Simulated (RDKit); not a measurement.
**SiAsNH6 (SMILES [SiH3]N[AsH2]) at UFF**

We compute a geometry optimisation of SiAsNH6. 

The results are computed with RDKit 2026.09.1.

1 further run of the same task is left out (set aside as unsound or not needed).

## Step 1: The system as given

The species is SiAsNH6 (9 atoms), meant as a singlet with charge 0. SMILES: `[SiH3]N[AsH2]`. The shape comes from GFN2-xTB, which is rough for such elements, and wasn't checked as a minimum. This is one conformer, not always the lowest. The run starts from this shape.

Bond lengths: Si1–N2 1.730 Å, N2–As3 1.830 Å, Si1–H4 1.472 Å, Si1–H5 1.463 Å, Si1–H6 1.466 Å, N2–H7 1.009 Å, As3–H8 1.507 Å, As3–H9 1.517 Å. Some angles: Si1–N2–As3 126.2°, Si1–N2–H7 117.0°, As3–N2–H7 113.4°, N2–Si1–H4 112.2°, N2–Si1–H5 104.7°, N2–Si1–H6 106.6°, N2–As3–H8 94.9°, N2–As3–H9 97.8°, H4–Si1–H5 110.9°, H4–Si1–H6 109.1°.

## Step 2: A structure relaxation at UFF

Input file mol.xyz:

```xyz
9

Si    -0.574690     0.649860    -0.823690
N      0.842520     0.252230     0.084480
As     0.976150    -1.048660     1.364790
H     -1.037370    -0.474480    -1.653860
H     -0.175320     1.783640    -1.657340
H     -1.615740     0.987640     0.150950
H      1.730500     0.511680    -0.317080
H     -0.225300    -0.582950     2.146570
H      0.079250    -2.078940     0.705180
```

Input file run.py:

```python
# UFF minimise with RDKit
import json
import numpy as np
from rdkit import Chem
from rdkit.Chem import AllChem
from rdkit.Chem import rdDetermineBonds

m = Chem.MolFromXYZFile("mol.xyz")
rdDetermineBonds.DetermineBonds(m, charge=0)
print("perceived SMILES:", Chem.MolToSmiles(Chem.RemoveHs(m)))
symbols = [a.GetSymbol() for a in m.GetAtoms()]
start = m.GetConformer().GetPositions().copy()

ff = AllChem.UFFGetMoleculeForceField(m)
e0 = ff.CalcEnergy()
print(f"start   E = {e0:.5f} kcal/mol")
path, flag, n = [], 1, 0
while flag and n < 2000:
    flag = ff.Minimize(maxIts=20, forceTol=0.0001)
    n += 20
    path.append((n, ff.CalcEnergy(), m.GetConformer().GetPositions().tolist()))
    print(f"{n:5d}   E = {path[-1][1]:.5f} kcal/mol")
print("converged" if flag == 0 else "iteration limit reached")
final = m.GetConformer().GetPositions()
for a, p in zip(symbols, final):
    print(f"{a:<2} {p[0]:11.5f} {p[1]:11.5f} {p[2]:11.5f}")
print(f"energy gained {e0 - path[-1][1]:.4f} kcal/mol")
json.dump(dict(symbols=symbols, start=start.tolist(), start_energy=e0, energy=path[-1][1], final=final.tolist(), path=path, success=flag == 0), open("results.json", "w"))
```

Command:

```sh
$ python run.py
```

Log:

```text
perceived SMILES: [SiH3]N[AsH2]
start   E = 20.07995 kcal/mol
   20   E = 1.19428 kcal/mol
   40   E = 0.98590 kcal/mol
   60   E = 0.98327 kcal/mol
   80   E = 0.98315 kcal/mol
  100   E = 0.98315 kcal/mol
  120   E = 0.98315 kcal/mol
converged
Si    -0.53630     0.65543    -0.68315
N      0.98057     0.51654     0.26634
As     0.87648    -1.00244     1.42172
H     -0.73986    -0.55834    -1.48824
H     -0.43863     1.81287    -1.58457
H     -1.67799     0.85146     0.22274
H      1.74759     0.32503    -0.41612
H     -0.54998    -0.64005     1.95407
H      0.33813    -1.96048     0.30721
energy gained 19.0968 kcal/mol
```

Run time: 0.2 s. Hardware: 1 thread of Arm Neoverse V1, shared host.

The path in brief:

```
step  energy from the first frame kept (eV)
  20                                 0.0000
  40                                -0.0090
  60                                -0.0092
  80                                -0.0092
 100                                -0.0092
 120                                -0.0092
```

After the run. Bond lengths: Si1–N2 1.795 Å, N2–As3 1.911 Å, Si1–H4 1.471 Å, Si1–H5 1.470 Å, Si1–H6 1.471 Å, N2–H7 1.044 Å, As3–H8 1.565 Å, As3–H9 1.565 Å. Some angles: Si1–N2–As3 109.6°, Si1–N2–H7 106.8°, As3–N2–H7 106.8°, N2–Si1–H4 110.0°, N2–Si1–H5 109.2°, N2–Si1–H6 109.9°, N2–As3–H8 94.1°, N2–As3–H9 94.3°, H4–Si1–H5 108.9°, H4–Si1–H6 109.9°.

## Step 3: Results

Level: UFF.

| quantity | value |
| --- | --- |
| steric energy (arbitrary zero) | 0.00157 Eh |

**Reading.** At the final geometry: Bond lengths: Si1–N2 1.795 Å, N2–As3 1.911 Å, Si1–H4 1.471 Å, Si1–H5 1.470 Å, Si1–H6 1.471 Å, N2–H7 1.044 Å, As3–H8 1.565 Å, As3–H9 1.565 Å. Some angles: Si1–N2–As3 109.6°, Si1–N2–H7 106.8°, As3–N2–H7 106.8°, N2–Si1–H4 110.0°, N2–Si1–H5 109.2°, N2–Si1–H6 109.9°, N2–As3–H8 94.1°, N2–As3–H9 94.3°, H4–Si1–H5 108.9°, H4–Si1–H6 109.9°. The optimisation took 120 steps and changed the energy by -0.828 eV.
